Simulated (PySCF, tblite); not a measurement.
**C₆H₁₀BNO: geometry, infrared bands and NMR shifts**

What infrared bands and NMR shifts should C₆H₁₀BNO (`C=C([BH2-][N+]#CC)CC=O`) show?

Programs: tblite 0.8.0 and PySCF 2.14.0, with density-fitted response routines of our own. Each step states its level of theory. These are calculated values for one molecule in the gas phase, unless marked as measured. Atoms count from 0, in the outputs and in this text.

## Step 1: Starting geometry

19 atoms, charge 0, multiplicity 1; geometry from: force field or distance geometry start.

Bonds of the start (Å): C0–C1 1.35, C1–B2 1.60, B2–N3 1.48, N3–C4 1.16, C4–C5 1.45, C1–C6 1.50, C6–C7 1.50, C7–O8 1.21, C0–H9 1.08, C0–H10 1.10, B2–H11 1.19, B2–H12 1.19, C5–H13 1.11, C5–H14 1.12, C5–H15 1.10, C6–H16 1.10, C6–H17 1.12, C7–H18 1.09.

## Step 2: Geometry optimisation with GFN2-xTB

The job: settings as JSON, then the geometry in Å.

```
{"job": {"kind": "relax", "xc": "GFN2-xTB", "basis": "xTB"}, "charge": 0, "multiplicity": 1}
C     -1.209300    -1.433600     0.754800
C     -0.985200    -0.797100    -0.415700
B      0.473600    -0.887600    -1.062800
N      1.456500    -0.201500    -0.197300
C      2.226700     0.315700     0.502800
C      3.195800     0.982600     1.358300
C     -2.083200    -0.022700    -1.089200
C     -2.356400     1.255700    -0.347100
O     -1.516900     2.132100    -0.307200
H     -0.443300    -1.997800     1.264100
H     -2.201800    -1.388100     1.217900
H      0.771000    -2.029000    -1.208600
H      0.467600    -0.354000    -2.124000
H      3.338000     0.391600     2.287700
H      2.830200     2.006900     1.619300
H      4.169600     1.065300     0.843800
H     -1.815500     0.221800    -2.132800
H     -3.008300    -0.649800    -1.118300
H     -3.319100     1.398600     0.147100
```

Command:

```console
> OMP_NUM_THREADS=1 python probes_run.py task.json out
```

This one command runs all jobs of the session in turn.

Output:

```text
step      E/eV     max force
  0    -709.53110    1.962
  1    -709.59906    2.510
  2    -709.63835    2.316
  3    -709.66689    1.141
  4    -709.69195    0.422
  5    -709.70731    0.480
  6    -709.72306    0.510
  7    -709.73278    0.261
  8    -709.73954    0.147
  9    -709.74470    0.174
 10    -709.74821    0.121
 11    -709.75069    0.113
 12    -709.75231    0.109
 13    -709.75351    0.090
 14    -709.75457    0.073
 15    -709.75560    0.096
 16    -709.75666    0.120
 17    -709.75789    0.108
 18    -709.75932    0.097
 19    -709.76094    0.098
 20    -709.76281    0.123
 21    -709.76506    0.163
 22    -709.76777    0.151
 23    -709.77082    0.142
 24    -709.77387    0.144
 25    -709.77673    0.123
 26    -709.77962    0.148
 27    -709.78255    0.118
 28    -709.78530    0.112
 29    -709.78798    0.120
 30    -709.79095    0.130
 31    -709.79453    0.159
 32    -709.79853    0.170
 33    -709.79994    0.305
 34    -709.80433    0.165
 35    -709.80631    0.114
 36    -709.80964    0.094
 37    -709.81095    0.095
 38    -709.81275    0.101
 39    -709.81379    0.080
 40    -709.81496    0.073
 41    -709.81607    0.076
 42    -709.81723    0.091
 43    -709.81828    0.085
 44    -709.81933    0.079
 45    -709.82043    0.081
 46    -709.82151    0.084
 47    -709.82249    0.095
 48    -709.82335    0.084
 49    -709.82427    0.074
 50    -709.82541    0.095
 51    -709.82671    0.125
 52    -709.82806    0.114
 53    -709.82918    0.090
 54    -709.83005    0.082
 55    -709.83086    0.075
 56    -709.83169    0.094
 57    -709.83246    0.068
 58    -709.83305    0.082
 59    -709.83364    0.068
 60    -709.83443    0.086
 61    -709.83554    0.100
 62    -709.83658    0.079
 63    -709.83739    0.079
 64    -709.83795    0.089
 65    -709.83850    0.063
 66    -709.83902    0.056
 67    -709.83967    0.076
 68    -709.83995    0.075
 69    -709.84057    0.052
 70    -709.84104    0.051
 71    -709.84151    0.059
 72    -709.84189    0.050
 73    -709.84237    0.063
 74    -709.84298    0.060
 75    -709.84361    0.074
 76    -709.84419    0.073
 77    -709.84494    0.102
 78    -709.84613    0.115
 79    -709.84850    0.153
 80    -709.85144    0.156
 81    -709.85400    0.107
 82    -709.85619    0.117
 83    -709.85864    0.150
 84    -709.86170    0.188
 85    -709.86576    0.225
 86    -709.86875    0.271
 87    -709.87293    0.338
 88    -709.87518    0.252
 89    -709.87740    0.193
 90    -709.88095    0.148
 91    -709.88464    0.175
 92    -709.88748    0.153
 93    -709.88915    0.100
 94    -709.89006    0.073
 95    -709.89079    0.089
 96    -709.89159    0.101
 97    -709.89241    0.061
 98    -709.89284    0.058
 99    -709.89337    0.047
100    -709.89411    0.072
101    -709.89522    0.089
102    -709.89646    0.091
103    -709.89768    0.084
104    -709.89909    0.107
105    -709.90125    0.139
106    -709.90477    0.139
107    -709.90887    0.252
108    -709.91271    0.238
109    -709.91625    0.220
110    -709.91976    0.258
111    -709.92304    0.139
112    -709.92703    0.312
113    -709.92953    0.187
114    -709.93053    0.137
115    -709.93141    0.096
116    -709.93211    0.094
117    -709.93296    0.127
118    -709.93394    0.092
119    -709.93523    0.077
120    -709.93690    0.084
121    -709.93901    0.104
122    -709.94195    0.149
123    -709.94604    0.174
124    -709.95085    0.235
125    -709.95410    0.120
126    -709.95547    0.345
127    -709.95979    0.137
128    -709.96231    0.100
129    -709.96582    0.097
130    -709.96906    0.101
131    -709.97099    0.141
132    -709.97265    0.094
133    -709.97418    0.132
134    -709.97653    0.152
135    -709.98007    0.171
136    -709.98227    0.148
137    -709.98475    0.120
138    -709.98698    0.095
139    -709.98900    0.091
140    -709.99064    0.127
141    -709.99228    0.084
142    -709.99358    0.215
143    -709.99456    0.165
144    -709.99544    0.163
145    -709.99651    0.132
146    -709.99801    0.135
147    -709.99980    0.123
148    -710.00133    0.126
149    -710.00250    0.077
150    -710.00327    0.084
151    -710.00270    0.442
152    -710.00458    0.058
153    -710.00503    0.043
154    -710.00581    0.045
155    -710.00616    0.056
156    -710.00670    0.044
157    -710.00711    0.038
158    -710.00743    0.048
159    -710.00780    0.055
160    -710.00824    0.050
161    -710.00875    0.066
162    -710.00929    0.058
163    -710.00988    0.105
164    -710.01031    0.101
165    -710.01115    0.115
166    -710.01197    0.133
167    -710.01303    0.081
168    -710.01354    0.101
169    -710.01434    0.075
170    -710.01484    0.198
171    -710.01526    0.099
172    -710.01584    0.072
173    -710.01619    0.104
174    -710.01679    0.099
175    -710.01738    0.099
176    -710.01803    0.075
177    -710.01853    0.059
178    -710.01912    0.062
179    -710.01987    0.073
180    -710.02085    0.102
181    -710.02179    0.099
182    -710.02264    0.078
183    -710.02340    0.074
184    -710.02410    0.063
185    -710.02481    0.047
186    -710.02522    0.053
187    -710.02568    0.044
188    -710.02609    0.055
189    -710.02644    0.052
190    -710.02669    0.048
191    -710.02688    0.024
192    -710.02701    0.025
193    -710.02707    0.024
194    -710.02713    0.019
195    -710.02720    0.017
196    -710.02726    0.017
197    -710.02731    0.018
198    -710.02736    0.015
199    -710.02741    0.014
200    -710.02746    0.018
201    -710.02751    0.023
202    -710.02758    0.024
203    -710.02767    0.020
204    -710.02777    0.016
205    -710.02790    0.020
206    -710.02806    0.033
207    -710.02823    0.040
208    -710.02845    0.042
209    -710.02866    0.032
210    -710.02897    0.036
211    -710.02929    0.042
212    -710.02977    0.048
213    -710.03000    0.075
214    -710.03047    0.045
215    -710.03065    0.029
216    -710.03087    0.062
217    -710.03099    0.025
218    -710.03110    0.019
219    -710.03117    0.017
220    -710.03121    0.017
221    -710.03128    0.018
222    -710.03134    0.017
223    -710.03139    0.017
224    -710.03141    0.012
225    -710.03143    0.010
226    -710.03144    0.007
```

Relaxation path: (not every step is listed)

```
step  energy from step 0 (eV)  largest force (eV/Å)
   0                   0.0000                1.9618
   1                  -0.0680                2.5103
   2                  -0.1072                2.3160
   3                  -0.1358                1.1413
   4                  -0.1608                0.4222
   5                  -0.1762                0.4804
   6                  -0.1920                0.5104
   7                  -0.2017                0.2611
   8                  -0.2084                0.1475
  29                  -0.2569                0.1200
  50                  -0.2943                0.0948
  71                  -0.3104                0.0588
  92                  -0.3564                0.1533
 113                  -0.3984                0.1868
 134                  -0.4454                0.1524
 155                  -0.4751                0.0564
 176                  -0.4869                0.0749
 197                  -0.4962                0.0178
 218                  -0.5000                0.0192
 221                  -0.5002                0.0183
 222                  -0.5002                0.0166
 223                  -0.5003                0.0168
 224                  -0.5003                0.0117
 225                  -0.5003                0.0102
 226                  -0.5003                0.0075
```

Distances of close pairs at the start and the end, largest changes first:

```
  bond  before (Å)  after (Å)  change (Å)
 C4–C5       1.455      1.426      -0.029
C6–H17       1.118      1.091      -0.027
C5–H14       1.118      1.092      -0.027
 C0–C1       1.351      1.325      -0.026
 C1–C6       1.503      1.528      +0.025
 C1–B2       1.598      1.620      +0.021
C5–H13       1.111      1.090      -0.021
 C6–C7       1.503      1.488      -0.016
```

The final coordinates are the input of the step that follows.

## Step 3: Vibrational analysis with GFN2-xTB

The job: settings as JSON, then the geometry in Å.

```
{"job": {"kind": "ir", "xc": "GFN2-xTB", "basis": "xTB"}, "charge": 0, "multiplicity": 1}
C     -1.878051    -1.871298     0.114433
C     -1.009657    -1.041634    -0.445073
B      0.504548    -1.453266    -0.845777
N      1.368315    -0.392999    -0.288907
C      1.921304     0.494062     0.186117
C      2.586465     1.602015     0.788353
C     -1.455634     0.386280    -0.755240
C     -1.362523     1.097872     0.547894
O     -0.491386     1.865938     0.876930
H     -1.604998    -2.885390     0.351145
H     -2.900054    -1.596500     0.340894
H      0.860735    -2.472549    -0.348001
H      0.665594    -1.430046    -2.027904
H      3.194070     1.264145     1.627685
H      1.817953     2.289784     1.146200
H      3.218642     2.106762     0.058183
H     -0.802172     0.844184    -1.496841
H     -2.489029     0.389134    -1.105050
H     -2.153927     0.812758     1.267499
```

Output:

```text
mode    cm-1     km/mol
  1      39.9     10.53
  2      68.5      2.80
  3      87.6      1.22
  4     113.3      2.10
  5     126.6      8.79
  6     156.0      0.64
  7     219.7      6.25
  8     237.8      2.23
  9     307.6      1.47
 10     334.9      0.09
 11     352.1      2.71
 12     424.3      6.44
 13     477.0      7.10
 14     502.9     17.70
 15     685.4      8.79
 16     722.6      6.71
 17     745.7      9.05
 18     800.9      6.92
 19     883.2      0.45
 20     900.4     23.09
 21     932.1      3.87
 22     953.0      5.74
 23     965.1      5.99
 24     989.6     25.77
 25    1009.2      7.56
 26    1040.4     71.01
 27    1053.1     11.30
 28    1071.5     85.83
 29    1117.4     84.25
 30    1172.9     14.49
 31    1189.8      5.19
 32    1219.4     23.91
 33    1358.0     50.75
 34    1383.8     17.18
 35    1404.2     20.49
 36    1404.9     10.02
 37    1418.1      3.04
 38    1456.1      1.86
 39    1678.9     17.46
 40    1749.8    310.87
 41    2394.8     25.19
 42    2422.6    163.80
 43    2467.2    165.37
 44    2770.8    110.71
 45    2973.8     21.26
 46    3000.5      6.61
 47    3008.8      1.15
 48    3010.8      2.92
 49    3011.7     22.33
 50    3038.5     89.72
 51    3117.9     36.31
```

The strongest bands and the atoms that carry them (share of the mass-weighted mode):

```
cm⁻¹  km/mol                                 atoms
1040    71.0           H11 33 %, H12 25 %, B2 23 %
1072    85.8    N3 31 %, C5 25 %, C4 14 %, B2 10 %
1117    84.2  H16 24 %, C7 23 %, C6 19 %, H17 12 %
1750   310.9                      C7 60 %, O8 37 %
2423   163.8                              H12 84 %
2467   165.4                              H11 90 %
2771   110.7                              H18 94 %
3038    89.7                              H10 92 %
```

## Step 4: Nuclear shieldings: PBE0/pcSseg-1

The job, as its differences from that of step 3:

```diff
@@ -1,2 +1,2 @@
-{"job": {"kind": "ir", "xc": "GFN2-xTB", "basis": "xTB"}, "charge": 0, "multiplicity": 1}
+{"job": {"kind": "nmr", "xc": "PBE0", "basis": "pcSseg-1"}, "charge": 0, "multiplicity": 1}
 C     -1.878051    -1.871298     0.114433
```

Level: GIAO PBE0/pcSseg-1 NMR shielding, non-relativistic, gas phase.

Output:

```text
coarse grid: 15952 points
cycle   1  E = -388.6936210533  dE =  1.335e+00  |g| = 8.550e-01  |ddm| = 3.834e+00
cycle   2  E = -388.3086790015  dE =  3.849e-01  |g| = 1.644e+00  |ddm| = 1.949e+00
cycle   3  E = -388.8532805355  dE = -5.446e-01  |g| = 1.796e-01  |ddm| = 1.317e+00
cycle   4  E = -388.8600605570  dE = -6.780e-03  |g| = 6.989e-02  |ddm| = 1.909e-01
cycle   5  E = -388.8609156332  dE = -8.551e-04  |g| = 3.436e-02  |ddm| = 6.084e-02
cycle   6  E = -388.8611497762  dE = -2.341e-04  |g| = 1.041e-02  |ddm| = 2.636e-02
cycle   7  E = -388.8611726927  dE = -2.292e-05  |g| = 2.580e-03  |ddm| = 8.786e-03
cycle   8  E = -388.8611741485  dE = -1.456e-06  |g| = 5.960e-04  |ddm| = 2.809e-03
final grid: 154376 points
cycle   9  E = -388.9228242445  dE = -3.989e-05  |g| = 1.209e-02  |ddm| = 3.904e-02
cycle  10  E = -388.9227624216  dE =  6.182e-05  |g| = 2.178e-02  |ddm| = 2.277e-02
cycle  11  E = -388.9228533658  dE = -9.094e-05  |g| = 3.100e-03  |ddm| = 1.540e-02
cycle  12  E = -388.9228554010  dE = -2.035e-06  |g| = 6.677e-04  |ddm| = 2.329e-03
cycle  13  E = -388.9228554789  dE = -7.783e-08  |g| = 3.084e-04  |ddm| = 5.774e-04
cycle  14  E = -388.9228554986  dE = -1.977e-08  |g| = 4.749e-05  |ddm| = 2.068e-04
cycle  15  E = -388.9228554991  dE = -5.191e-10  |g| = 1.532e-05  |ddm| = 5.607e-05
converged SCF energy = -388.9228554991

GIAO shielding tensors (ppm)
atom      isotropic    diamagn.    paramagn.     s11        s22        s33       span
  0 C       55.139     253.279    -198.140    -51.848     73.430    143.836    195.684
  1 C       37.099     262.180    -225.082    -95.348     40.182    166.463    261.811
  2 B      129.830     189.451     -59.621    119.143    131.695    138.652     19.509
  3 N       44.212     332.854    -288.641   -105.223    -87.247    325.107    430.330
  4 C       64.736     273.645    -208.909    -32.500    -21.635    248.344    280.844
  5 C      184.011     250.171     -66.160    173.417    177.554    201.063     27.647
  6 C      129.209     253.960    -124.752    101.057    139.306    147.263     46.205
  7 C      -21.275     251.600    -272.874   -110.661    -40.039     86.876    197.537
  8 O     -279.964     405.521    -685.485   -813.110   -370.468    343.685   1156.795
  9 H       25.986      31.771      -5.785     23.220     24.864     29.874      6.654
 10 H       26.208      31.803      -5.596     22.440     25.300     30.882      8.442
 11 H       29.327      30.959      -1.633     25.979     29.852     32.149      6.170
 12 H       29.153      30.183      -1.030     26.191     29.204     32.063      5.872
 13 H       29.593      26.540       3.053     24.719     27.167     36.893     12.175
 14 H       28.047      30.234      -2.187     22.367     27.122     34.651     12.284
 15 H       29.488      26.191       3.297     24.788     27.116     36.559     11.771
 16 H       28.490      34.027      -5.537     26.623     28.610     30.239      3.616
 17 H       28.206      32.052      -3.847     25.100     27.105     32.412      7.312
 18 H       22.085      31.128      -9.042     19.757     21.967     24.531      4.774
```

Wall time 49 s (1 thread of Arm Neoverse V1, shared host); peak memory 0.84 GiB.

The references, computed at this level on geometries of the same kind, shield at (ppm): 1H TMS 31.72, 13C TMS 186.9, 15N NH3 267.7, 17O H2O 336.1, 11B BF3·OEt2 100.1. Their shielding less the atom's gives the shift. The references are single molecules in the gas phase, so shifts against H2O, NH3, PH3, H3PO4 or CFCl3 are not on the usual liquid scales and can be off by tens of ppm. Atoms listed in one row are averaged.

```
        atoms                                 environment  σ (ppm)  δ (ppm)  δ scaled to CDCl3
           C7                    aldehyde carbonyl carbon    -21.3    208.2              201.3
           C1             fully substituted alkene carbon     37.1    149.8              144.3
           C0                        terminal =CH2 carbon     55.1    131.8              126.7
           C4                       nitrilium-type carbon     64.7    122.2              117.3
           C6                     sp3 CH2 α to a carbonyl    129.2     57.7               54.4
           C5                methyl carbon α to a nitrile    184.0      2.9                0.9
          H18     hydrogen on an aldehyde carbonyl carbon    22.09     9.63               9.19
           H9          hydrogen on a terminal =CH2 carbon    25.99     5.73               5.51
          H10          hydrogen on a terminal =CH2 carbon    26.21     5.51               5.30
     H16, H17      hydrogen on an sp3 CH2 α to a carbonyl    28.35     3.37               3.28
H13, H14, H15  hydrogen on a methyl carbon α to a nitrile    29.04     2.67               2.63
     H11, H12          hydrogen on a boron bonded to C, N    29.24     2.48                  –
           B2                   boron bonded to C, N, 2 H    129.8    -29.8                  –
           N3            donor nitrogen of a Lewis adduct     44.2    223.5                  –
           O8                             aldehyde oxygen   -280.0    616.0                  –
```

The scaled column applies a straight-line fit of computed shieldings to shifts measured in CDCl3 (root-mean-square error 0.16 ppm for H, 1.9 ppm for C).

The run also stored atomic charges by several schemes (e):

```
atoms  Mulliken    IAO  Hirshfeld  ESP fit
   C0     -0.10  -0.33      -0.12    -0.58
   C1     -0.47  -0.06      -0.05     0.20
   B2      0.19  -0.27      -0.05    -0.13
   N3     -0.30   0.02      -0.01    -0.17
   C4      0.21   0.25       0.18     0.47
   C5     -0.19  -0.46      -0.07    -0.58
   C6     -0.17  -0.32      -0.09    -0.36
   C7      0.26   0.29       0.14     0.49
   O8     -0.42  -0.44      -0.23    -0.51
```

Mayer bond orders: C0–C1 1.97, C1–B2 0.82, B2–N3 0.72, N3–C4 2.60, C4–C5 1.06, C1–C6 0.98, C6–C7 0.99, C7–O8 1.93.

Orbitals, density, ELF and potential are computed afterwards from the orbital file.

Frontier orbitals at PBE0/pcSseg-1, with the share of their density that lies nearest to each atom:

```
orbital  energy (eV)                    lies on
   HOMO        -6.74   C0 32 %; C1 24 %; O8 9 %
   LUMO        -0.81  C7 30 %; O8 19 %; C4 10 %
```

ELF in a plane through or near 7 of the atoms.

Values, 10 rows by 14 columns:
```
0.00 0.00 0.00 0.00 0.00 0.00 0.00 0.00 0.00 0.00 0.00 0.00 0.00 0.00
0.00 0.00 0.00 0.00 0.00 0.00 0.00 0.00 0.00 0.00 0.00 0.00 0.00 0.00
0.00 0.00 0.00 0.00 0.00 0.40 0.68 0.30 0.54 0.02 0.00 0.00 0.00 0.00
0.00 0.00 0.00 0.88 0.22 0.79 0.48 0.39 0.67 0.02 0.01 0.00 0.00 0.00
0.00 0.00 0.06 0.88 0.96 0.05 0.33 0.43 0.38 0.04 0.75 0.61 0.00 0.00
0.00 0.01 0.36 0.52 0.86 0.38 0.67 0.20 0.22 0.89 0.65 0.17 0.00 0.00
0.00 0.00 0.04 0.14 0.51 0.84 0.39 0.22 0.77 0.28 0.46 0.09 0.00 0.00
0.00 0.00 0.00 0.00 0.03 0.26 0.13 0.97 0.97 0.02 0.01 0.00 0.00 0.00
0.00 0.00 0.00 0.00 0.00 0.00 0.02 0.85 0.87 0.03 0.00 0.00 0.00 0.00
0.00 0.00 0.00 0.00 0.00 0.00 0.00 0.00 0.00 0.00 0.00 0.00 0.00 0.00
```
The map spans 12.8 Å across and 10.2 Å up, centred on the molecule. Atoms in the plane (x, y in Å): C1 (1.5, -0.4), N3 (-0.9, -1.2), C4 (-1.9, -0.7), C5 (-3.1, 0.0), C7 (0.4, 1.8), O8 (-0.8, 2.0), H14 (-2.9, 1.1).

log10 of the density (e/Å³) in the same plane.

Values, 10 rows by 14 columns:
```
-4.0 -4.0 -4.0 -4.0 -4.0 -4.0 -4.0 -4.0 -4.0 -4.0 -4.0 -4.0 -4.0 -4.0
-4.0 -4.0 -4.0 -4.0 -4.0 -3.4 -2.9 -2.9 -3.0 -3.6 -4.0 -4.0 -4.0 -4.0
-4.0 -4.0 -4.0 -3.5 -2.8 -1.2 -0.5 -0.9 -1.1 -2.2 -3.2 -4.0 -4.0 -4.0
-4.0 -4.0 -2.8 -1.5 -1.3 -0.3  1.6  1.6 -0.1 -1.6 -2.2 -2.9 -3.9 -4.0
-4.0 -3.1 -1.7 -0.2 -0.1 -1.1 -0.7 -0.4 -0.4 -1.0 -0.8 -1.7 -3.1 -4.0
-4.0 -2.6 -1.1  0.2  0.3  0.1 -0.3 -0.8  0.3  0.3 -0.2 -1.6 -2.9 -4.0
-4.0 -3.2 -2.0 -1.2 -0.6  0.2  0.7 -0.2 -0.2 -0.6 -0.9 -2.0 -3.3 -4.0
-4.0 -4.0 -3.7 -3.0 -2.2 -1.5 -1.1 -0.1 -0.3 -1.9 -2.4 -3.2 -4.0 -4.0
-4.0 -4.0 -4.0 -4.0 -4.0 -3.2 -2.4 -1.4 -1.5 -2.6 -3.6 -4.0 -4.0 -4.0
-4.0 -4.0 -4.0 -4.0 -4.0 -4.0 -3.5 -3.0 -3.0 -3.7 -4.0 -4.0 -4.0 -4.0
```
The map spans 12.8 Å across and 10.2 Å up, centred on the molecule. Atoms in the plane (x, y in Å): C1 (1.5, -0.4), N3 (-0.9, -1.2), C4 (-1.9, -0.7), C5 (-3.1, 0.0), C7 (0.4, 1.8), O8 (-0.8, 2.0), H14 (-2.9, 1.1).

On the surface of density 0.002 e/bohr³ the electrostatic potential runs from -1.32 to 1.71 V.

## Step 5: Summary of results

| quantity | value |
| --- | --- |
| strongest single infrared mode (GFN2-xTB) | 1750 cm⁻¹, 311 km/mol |
| zero-point energy (GFN2-xTB) | 91.5 kcal/mol |
| 13C shifts against TMS (PBE0/pcSseg-1) | 208.2, 149.8, 131.8, 122.2, 57.7, 2.9 ppm |
| 1H shifts against TMS (PBE0/pcSseg-1, means over atoms taken as alike) | 9.63, 5.73, 5.51, 3.37, 2.67, 2.48 ppm |
| 11B shifts against BF3·OEt2 (PBE0/pcSseg-1) | -29.8 ppm |
| 15N shifts against NH3 (PBE0/pcSseg-1) | 223.5 ppm |
| 17O shifts against H2O (PBE0/pcSseg-1) | 616.0 ppm |
| surface potential, least and greatest | -1.32 V and 1.71 V |

What this shows: Over 226 steps the energy fell by 0.500 eV; of the close pairs, C4–C5 changed most, 1.455 to 1.426 Å. No mode is imaginary among the 51: a minimum at this level. The strongest single mode, at 1750 cm⁻¹, moves mainly C7 and O8. Unscaled tight-binding wavenumbers are off by several per cent, some by more. Its intensities can rank the bands wrongly. C7 (aldehyde carbonyl carbon) lies farthest downfield among carbon, at 208.2 ppm; low-lying n→π* states of the double bond to the heteroatom give a large paramagnetic term (-273 ppm). H18 (hydrogen on an aldehyde carbonyl carbon) lies farthest downfield among hydrogen, at 9.63 ppm; deshielded by the polar, anisotropic C=O bond. At PBE0/pcSseg-1: The largest span, 1157 ppm, is at O8, where the paramagnetic term is -685 ppm. By nearest atom (PBE0/pcSseg-1), the HOMO sits on C0 32 %; C1 24 % and the LUMO on C7 30 %; O8 19 %.
